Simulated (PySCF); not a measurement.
# MP2/def2-SVP run of C4H7B (SMILES BCC1C=C1)

Aim: the vertical ionisation energy of C4H7B at MP2/def2-SVP, from 2 runs. 

The results are computed with PySCF 2.14.0.

## 1. Starting point

The species is C4H7B (12 atoms), meant as a singlet with charge 0. SMILES: `BCC1C=C1`. Geometry: relaxed at GFN2-xTB. This is one conformer, not always the lowest.

Bond lengths: B1–C2 1.569 Å, C2–C3 1.520 Å, C3–C4 1.499 Å, C3–C5 1.501 Å, C4–C5 1.300 Å, B1–H6 1.169 Å, B1–H7 1.169 Å, C2–H8 1.094 Å, C2–H9 1.099 Å, C3–H10 1.088 Å, C4–H11 1.062 Å, C5–H12 1.062 Å. Some angles: B1–C2–C3 116.7°, C2–C3–C4 120.5°, C2–C3–C5 120.9°, C4–C3–C5 51.4°, C3–C4–C5 64.4°, C3–C5–C4 64.2°, B1–C2–H8 111.8°, B1–C2–H9 105.7°, C3–C2–H8 108.9°, C3–C2–H9 108.3°.

## 2. The energy at MP2/def2-SVP

Contents of job.py:

```python
# BCC1C=C1
from pyscf import gto, scf, mp

mol = gto.Mole()
mol.atom = [
    ('B', (-1.077700, -0.841250, 1.465590)),
    ('C', (0.024600, -0.805360, 0.349970)),
    ('C', (0.507380, 0.568120, -0.088510)),
    ('C', (-0.089650, 1.236690, -1.290270)),
    ('C', (1.116440, 0.775580, -1.444520)),
    ('H', (-1.307150, 0.104000, 2.114320)),
    ('H', (-1.653480, -1.838170, 1.671180)),
    ('H', (-0.273440, -1.376030, -0.534810)),
    ('H', (0.881930, -1.356450, 0.761250)),
    ('H', (0.847340, 1.189330, 0.738120)),
    ('H', (-0.945300, 1.727510, -1.684250)),
    ('H', (1.969040, 0.616030, -2.058070)),
]
mol.charge = 0
mol.verbose = 3
mol.basis = 'def2-svp'
mol.spin = 0
mol.max_memory = 1860
mol.build()

mf = scf.RHF(mol)
mf.conv_tol = 1e-10
mf.kernel()
if not mf.converged:
    mf = mf.newton().run(mf.mo_coeff, mf.mo_occ)

pt = mp.MP2(mf, frozen=5).run()
etot = pt.e_tot
print('Final energy', etot)
```

Started as:

```sh
$ OMP_NUM_THREADS=1 python job.py
```

What it wrote:

```text
converged SCF energy = -179.974975703858
E(RMP2) = -180.595779905316  E_corr = -0.620804201458587
E(SCS-RMP2) = -180.595374048926  E_corr = -0.620398345068461
Final energy -180.59577990531636
```

Run time: 5.4 s. Hardware: 1 thread of Intel Xeon Platinum 8259CL at 2.50GHz (Skylake/Cascade Lake), shared host; peak memory 0.29 GiB.

## 3. The doublet cation, same level

Contents of run.py:

```python
from pyscf import gto, scf, mp

system = gto.M(
    atom='''
B       -1.077700      -0.841250       1.465590
C        0.024600      -0.805360       0.349970
C        0.507380       0.568120      -0.088510
C       -0.089650       1.236690      -1.290270
C        1.116440       0.775580      -1.444520
H       -1.307150       0.104000       2.114320
H       -1.653480      -1.838170       1.671180
H       -0.273440      -1.376030      -0.534810
H        0.881930      -1.356450       0.761250
H        0.847340       1.189330       0.738120
H       -0.945300       1.727510      -1.684250
H        1.969040       0.616030      -2.058070
''',
    spin=1,
    basis='def2-svp',
    max_memory=1860,
    charge=1,
    verbose=3,
)

myscf = scf.UHF(system)
myscf.conv_tol = 1e-10
myscf.kernel()
if not myscf.converged:
    myscf = myscf.newton().run(myscf.mo_coeff, myscf.mo_occ)

pt = mp.MP2(myscf, frozen=5).run()
e_final = pt.e_tot
print('Final energy', e_final)
```

Started as:

```sh
$ OMP_NUM_THREADS=1 python run.py
```

What it wrote:

```text
converged SCF energy = -179.668495856767  <S^2> = 0.75919178  2S+1 = 2.0091708
E(UMP2) = -180.238996694908  E_corr = -0.570500838141854
E(SCS-UMP2) = -180.240051171748  E_corr = -0.57155531498108
Final energy -180.23899669490848
```

Run time: 7.8 s. Hardware: 1 thread of Intel Xeon Platinum 8259CL at 2.50GHz (Skylake/Cascade Lake), shared host; peak memory 0.3 GiB.

## 4. What came out

At MP2/def2-SVP, 5 core orbitals frozen:

```
                                                                  quantity          value
                                               singlet C4H7B: total energy  -180.59578 Eh
                       singlet C4H7B: dipole moment (Hartree–Fock density)         0.72 D
                        singlet C4H7B: HOMO energy (Hartree–Fock orbitals)       -9.62 eV
                        singlet C4H7B: LUMO energy (Hartree–Fock orbitals)        2.58 eV
                      singlet C4H7B: HOMO–LUMO gap (Hartree–Fock orbitals)       12.20 eV
                singlet C4H7B: correlation energy (5 core orbitals frozen)     -620.8 mEh
                                              doublet cation: total energy  -180.23900 Eh
doublet cation: HOMO energy (Hartree–Fock orbitals) (highest over α and β)      -17.03 eV
 doublet cation: LUMO energy (Hartree–Fock orbitals) (lowest over α and β)       -7.08 eV
               doublet cation: correlation energy (5 core orbitals frozen)     -570.5 mEh
                         doublet cation: ⟨S²⟩ of the reference determinant          0.759
                        vertical ionisation energy (to the doublet cation)       9.709 eV
```

In words: Removing an electron at fixed nuclei costs 9.71 eV (224 kcal/mol). Mulliken charges (doublet cation) of the mean-field density run from -0.23 on C3 to +0.29 on B1; they depend strongly on the basis.
